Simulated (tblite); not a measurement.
**C2H6BN (SMILES CC1BN1): GFN2-xTB**

Aim: the electronic atomisation energy of C2H6BN at GFN2-xTB, from 5 runs. 

Program for the calculation: tblite 0.8.0.

13 further runs of the same task are left out: 13 set aside as unsound or not needed.

## (1) Starting point

C2H6BN has 10 atoms, charge 0, and is taken as a singlet. SMILES: `CC1BN1`. The coordinates come from a PBE0-D4/def2-TZVP relaxation.

Bond lengths: C1–C2 1.507 Å, C2–B3 1.564 Å, C2–N4 1.468 Å, B3–N4 1.343 Å, C1–H5 1.096 Å, C1–H6 1.094 Å, C1–H7 1.093 Å, C2–H8 1.092 Å, B3–H9 1.184 Å, N4–H10 1.003 Å. Some angles: C1–C2–B3 123.9°, C1–C2–N4 118.5°, B3–C2–N4 52.5°, C2–B3–N4 60.1°, C2–N4–B3 67.4°, C1–C2–H8 113.5°, B3–C2–H8 119.4°, N4–C2–H8 114.5°, C2–C1–H5 112.0°, C2–C1–H6 110.3°.

## (2) Energy and forces at GFN2-xTB

run.py reads:

```python
# GFN2-xTB energy and gradient
import json
import numpy as np
from tblite.interface import Calculator

symbols = ["C", "C", "B", "N", "H", "H", "H", "H", "H", "H"]
numbers = np.array([6, 6, 5, 7, 1, 1, 1, 1, 1, 1])
positions = np.array([
    [-0.871700, 0.715400, -0.584800],
    [-0.193900, -0.495100, 0.002500],
    [0.728800, -0.451600, 1.264200],
    [1.273100, -0.527900, 0.038400],
    [-0.847600, 0.709100, -1.680400],
    [-1.921700, 0.746400, -0.281000],
    [-0.397800, 1.639500, -0.244000],
    [-0.661100, -1.438800, -0.287800],
    [0.968600, -0.379500, 2.421400],
    [2.006400, -0.568700, -0.645400],
]) / 0.5291772  # angstrom to bohr

calc = Calculator("GFN2-xTB", numbers, positions, charge=0, uhf=0)
calc.set("verbosity", 0)
calc.set("accuracy", 0.1)
calc.add("spin-polarization", 1.0)
res = calc.singlepoint()

print(f"Energy: {res.get('energy') * 627.5095:.8f} kcal/mol")
eps = np.atleast_2d(res.get("orbital-energies")) * 27.211386
occ = np.atleast_2d(res.get("orbital-occupations"))
filled = occ.sum(axis=0) if eps.shape[0] == 1 else occ[0]
homo = np.nonzero(filled > 0.5)[0].max()
print("  MO   occupation   energy/eV")
for i in range(max(0, homo - 4), min(eps.shape[1], homo + 5)):
    print(f"{i + 1:4d} {filled[i]:10.4f} {eps[0, i]:12.4f}")
mu = res.get("dipole") * 2.541746
print(f"Dipole moment: {np.linalg.norm(mu):.4f} D, components " + " ".join(f"{c:.4f}" for c in mu))
q = res.get("charges")
g = res.get("gradient")
print("atom     charge      dE/dx        dE/dy        dE/dz   (Eh/bohr)")
for i, s in enumerate(symbols):
    print(f"{s:<2}{i + 1:<3} {q[i]:9.4f} {g[i, 0]:12.7f} {g[i, 1]:12.7f} {g[i, 2]:12.7f}")
print(f"gradient norm {np.linalg.norm(g):.6f} Eh/bohr")
out = {k: np.asarray(res.get(k)).tolist() for k in ("energy", "gradient", "charges", "dipole", "orbital-energies", "orbital-occupations")}
out.update(symbols=symbols, positions=(positions * 0.529177210903).tolist())
json.dump(out, open("results.json", "w"))
```

Started as:

```bash
$ python run.py
```

Standard output:

```text
Energy: -7195.33189375 kcal/mol
  MO   occupation   energy/eV
   7     1.0000     -12.5855
   8     1.0000     -12.2764
   9     1.0000     -11.5895
  10     1.0000     -10.4924
  11     1.0000     -10.0633
  12     0.0000      -4.8437
  13     0.0000      -0.7398
  14     0.0000       0.8615
  15     0.0000       3.7380
Dipole moment: 1.0722 D, components 0.6792 0.0009 -0.8296
atom     charge      dE/dx        dE/dy        dE/dz   (Eh/bohr)
C 1     -0.1051    0.0034412   -0.0059912    0.0048586
C 2     -0.0369   -0.0077566    0.0047136   -0.0093594
B 3      0.2288    0.0003830   -0.0025896   -0.0145889
N 4     -0.2327    0.0012224   -0.0001912    0.0018062
H 5      0.0256   -0.0003803    0.0005985   -0.0019887
H 6      0.0314   -0.0028492    0.0010220    0.0001426
H 7      0.0266    0.0001549    0.0030297    0.0002009
H 8     -0.0015   -0.0001792   -0.0016974    0.0037719
H 9     -0.0730    0.0023689    0.0011426    0.0145757
H 10     0.1367    0.0035950   -0.0000370    0.0005811
gradient norm 0.027175 Eh/bohr
```

It took 0.17 s on 1 thread of Intel Xeon at 2.70GHz, shared host.

## (3) The B atom: a single-point energy at GFN2-xTB

calc.py reads:

```python
import json
import numpy as np
from ase import Atoms
from ase.units import Bohr
from tblite.ase import TBLite
from ase.units import kcal, mol as mol_
from ase.units import Debye

molecule = Atoms(["B"], positions=Bohr * np.array([
    [0.000000, 0.000000, 0.000000],
]))
start = molecule.get_positions()

molecule.calc = TBLite(
    method="GFN2-xTB",
    multiplicity=2,
    accuracy=0.1,
    spin_polarization=1.0,
)
print(f"Energy: {molecule.get_potential_energy() / (kcal / mol_):.6f} kcal/mol")
print(f"Dipole: {np.linalg.norm(molecule.get_dipole_moment()) / Debye:.4f} D")
print("Charges:", np.round(molecule.get_charges(), 4))
json.dump(dict(energy=molecule.get_potential_energy(), forces=molecule.get_forces().tolist(), dipole=molecule.get_dipole_moment().tolist(), charges=molecule.get_charges().tolist(),
               symbols=molecule.get_chemical_symbols(), start=start.tolist(), final=molecule.positions.tolist()), open("results.json", "w"))
```

Run the same way, it converges to -0.96222 Eh (log not shown).

## (4) The C atom: the energy at GFN2-xTB

calc.py reads:

```python
import json
import numpy as np
from tblite.interface import Calculator

symbols = ["C"]
numbers = np.array([6])
positions = np.array([  # bohr
    [0.000000, 0.000000, 0.000000],
])

xtb = Calculator("GFN2-xTB", numbers, positions, charge=0, uhf=2)
xtb.set("verbosity", 0)
xtb.set("accuracy", 0.1)
xtb.add("spin-polarization", 1.0)
wfn = xtb.singlepoint()

print(f"total energy: {wfn.get('energy') * 2625.4996:.8f} kJ/mol")
eps = np.atleast_2d(wfn.get("orbital-energies")) * 27.211386
occ = np.atleast_2d(wfn.get("orbital-occupations"))
filled = occ.sum(axis=0) if eps.shape[0] == 1 else occ[0]
homo = np.nonzero(filled > 0.5)[0].max()
print(f"HOMO {eps[0, homo]:.4f} eV")
if homo + 1 < eps.shape[1]:
    print(f"LUMO {eps[0, homo + 1]:.4f} eV, gap {eps[0, homo + 1] - eps[0, homo]:.4f} eV")
mu = wfn.get("dipole") * 2.541746
print(f"dipole: {np.linalg.norm(mu):.4f} D, components " + " ".join(f"{c:.4f}" for c in mu))
q = wfn.get("charges")
print("Charges:", " ".join(f"{s}{i + 1}={c:+.4f}" for i, (s, c) in enumerate(zip(symbols, q))))
out = {k: np.asarray(wfn.get(k)).tolist() for k in ("energy", "gradient", "charges", "dipole", "orbital-energies", "orbital-occupations")}
out.update(symbols=symbols, positions=(positions * 0.529177210903).tolist())
json.dump(out, open("results.json", "w"))
```

Run the same way, it converges to -1.83865 Eh (log not shown).

## (5) The H atom: the energy at GFN2-xTB

script.py reads:

```python
"""GFN2-xTB single point"""
import json
import numpy as np
from tblite.interface import Calculator

symbols = ["H"]
numbers = np.array([1])
positions = np.array([  # bohr
    [0.000000, 0.000000, 0.000000],
])

calc = Calculator("GFN2-xTB", numbers, positions, charge=0, uhf=1)
calc.set("verbosity", 0)
calc.set("accuracy", 0.1)
calc.add("spin-polarization", 1.0)
wfn = calc.singlepoint()

print(f"Total energy: {wfn.get('energy') * 2625.4996:.8f} kJ/mol")
eps = np.atleast_2d(wfn.get("orbital-energies")) * 27.211386
occ = np.atleast_2d(wfn.get("orbital-occupations"))
filled = occ.sum(axis=0) if eps.shape[0] == 1 else occ[0]
homo = np.nonzero(filled > 0.5)[0].max()
print(f"HOMO {eps[0, homo]:.4f} eV")
if homo + 1 < eps.shape[1]:
    print(f"LUMO {eps[0, homo + 1]:.4f} eV, gap {eps[0, homo + 1] - eps[0, homo]:.4f} eV")
mu = wfn.get("dipole") * 2.541746
print(f"|mu|: {np.linalg.norm(mu):.4f} D, components " + " ".join(f"{c:.4f}" for c in mu))
q = wfn.get("charges")
print("Charges:", " ".join(f"{s}{i + 1}={c:+.4f}" for i, (s, c) in enumerate(zip(symbols, q))))
out = {k: np.asarray(wfn.get(k)).tolist() for k in ("energy", "gradient", "charges", "dipole", "orbital-energies", "orbital-occupations")}
out.update(symbols=symbols, positions=(positions * 0.529177210903).tolist())
json.dump(out, open("results.json", "w"))
```

Run the same way, it converges to -0.42930 Eh (log not shown).

## (6) The N atom: the energy at GFN2-xTB

script.py reads:

```python
"""GFN2-xTB single point with ASE"""
import json
import numpy as np
from ase import Atoms
from ase.units import Bohr
from tblite.ase import TBLite
from ase.units import Hartree
from ase.units import Debye

molecule = Atoms(["N"], positions=Bohr * np.array([
    [0.000000, 0.000000, 0.000000],
]))
start = molecule.get_positions()

molecule.calc = TBLite(
    method="GFN2-xTB",
    multiplicity=4,
    accuracy=0.1,
    spin_polarization=1.0,
)
print(f"E: {molecule.get_potential_energy() / Hartree:.6f} Eh")
print(f"Dipole: {np.linalg.norm(molecule.get_dipole_moment()) / Debye:.4f} D")
for a, q in zip(molecule, molecule.get_charges()):
    print(f"{a.symbol}{a.index + 1} {q:+.4f}")
json.dump(dict(energy=molecule.get_potential_energy(), forces=molecule.get_forces().tolist(), dipole=molecule.get_dipole_moment().tolist(), charges=molecule.get_charges().tolist(),
               symbols=molecule.get_chemical_symbols(), start=start.tolist(), final=molecule.positions.tolist()), open("results.json", "w"))
```

Run the same way, it converges to -2.72035 Eh (log not shown).

## (7) What came out

Level: GFN2-xTB.

| quantity | value |
| --- | --- |
| molecule: total energy | -11.46649 Eh |
| molecule: dipole moment | 1.07 D |
| molecule: HOMO energy | -10.06 eV |
| molecule: LUMO energy | -4.84 eV |
| molecule: HOMO–LUMO gap | 5.22 eV |
| molecule: largest force on an atom | 0.762 eV/Å |
| B atom: total energy | -0.96222 Eh |
| B atom: dipole moment | 0.00 D |
| B atom: largest force on an atom | 0.000 eV/Å |
| C atom: total energy | -1.83865 Eh |
| C atom: dipole moment | 0.00 D |
| C atom: HOMO energy (as the program lists it) | -14.11 eV |
| C atom: largest force on an atom | 0.000 eV/Å |
| H atom: total energy | -0.42930 Eh |
| H atom: dipole moment | 0.00 D |
| H atom: HOMO energy (as the program lists it) | -12.66 eV |
| H atom: largest force on an atom | 0.000 eV/Å |
| N atom: total energy | -2.72035 Eh |
| N atom: dipole moment | 0.00 D |
| N atom: largest force on an atom | 0.000 eV/Å |
| electronic atomisation energy | 41.657 eV |

In words: Taking the molecule apart into free atoms costs 41.66 eV (4019 kJ/mol), before zero-point energy and without spin-orbit coupling. The largest force (molecule) is 0.76 eV/Å: the shape isn't a stationary point for this species at this level. Tight-binding and semi-empirical models aren't fitted to free atoms, so this value can be far from the true one.
